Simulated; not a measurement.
# W2+ (doublet): wave-function methods side by side, def2-TZVPP

One table from this session's results is given with a row withheld; the runs are named, their logs left out.

Method: def2-TZVPP, core rule «outside noble gas», up to 8 orbitals frozen; program: unnamed code, Gaussian basis.

To be run: UHF; ROHF; CCSD(T) on UHF.

4 further runs of the same task are left out: 4 set aside as unsound or not needed.

## What is computed

The geometry is a PBE0/def2-TZVP stationary point (not a proven minimum) of the parent state, kept for this charge and spin. No spin-orbit coupling is included. Elements past krypton take def2 core potentials.

2 atoms, charge 1, spin multiplicity 2.

Atoms are counted from 1 here; the program's logs count them from 0.

Bond lengths: W1–W2 1.991 Å.

The first run:

in.yaml reads:

```yaml
crystal:
  periodic: [false, false, false]
  atoms:
    - {symbol: W, position_ang: [0.000000, 0.000000, 0.000000]}
    - {symbol: W, position_ang: [0.000000, 0.000000, 1.991200]}
basis:
  gaussian: {orbitals: def2-TZVPP}
total_charge: 1
magnetization: {spin_polarized: true, initial_magnetization: 1}
hamiltonian: {xc: hf}
output: {orbitals: {seedname: orbitals}}
```

On the command line:

```
$ dft run in.yaml --threads 1 --pin off --events-out ev --progress --plain --max-ram 2393MiB
```

Among the steps run: UHF; ROHF; CCSD(T) on UHF.

One table of the session follows, with a row left open; its other results are not shown here.

| method | from UCCSD(T) (meV) |
| --- | --- |
| ROHF | ? |
| UHF | +10213.3 |
| UMP2 | +1832.3 |
| UCCSD | +847.7 |
| UCCSD(T) | 0 |

Q: Estimate the row for ROHF from the others.

**Answer.** from UCCSD(T) (meV): +12559.7. In the column «from UCCSD(T) (meV)» it is the highest.

Limits of these values: The determinant is far from a pure spin state, so its energy mixes those of several spin states (harmless only where they are near-degenerate, as at dissociation). Warnings: spin contamination.

Timing: 3 timed runs behind this (inputs of 2 atoms) needed 12 s to 1.9 min of wall time each, on one thread of Intel Xeon Platinum 8488C. Of these: CCSD(T)/def2-TZVPP, 1.9 min. The hosts were shared with other jobs. The program was a development build.
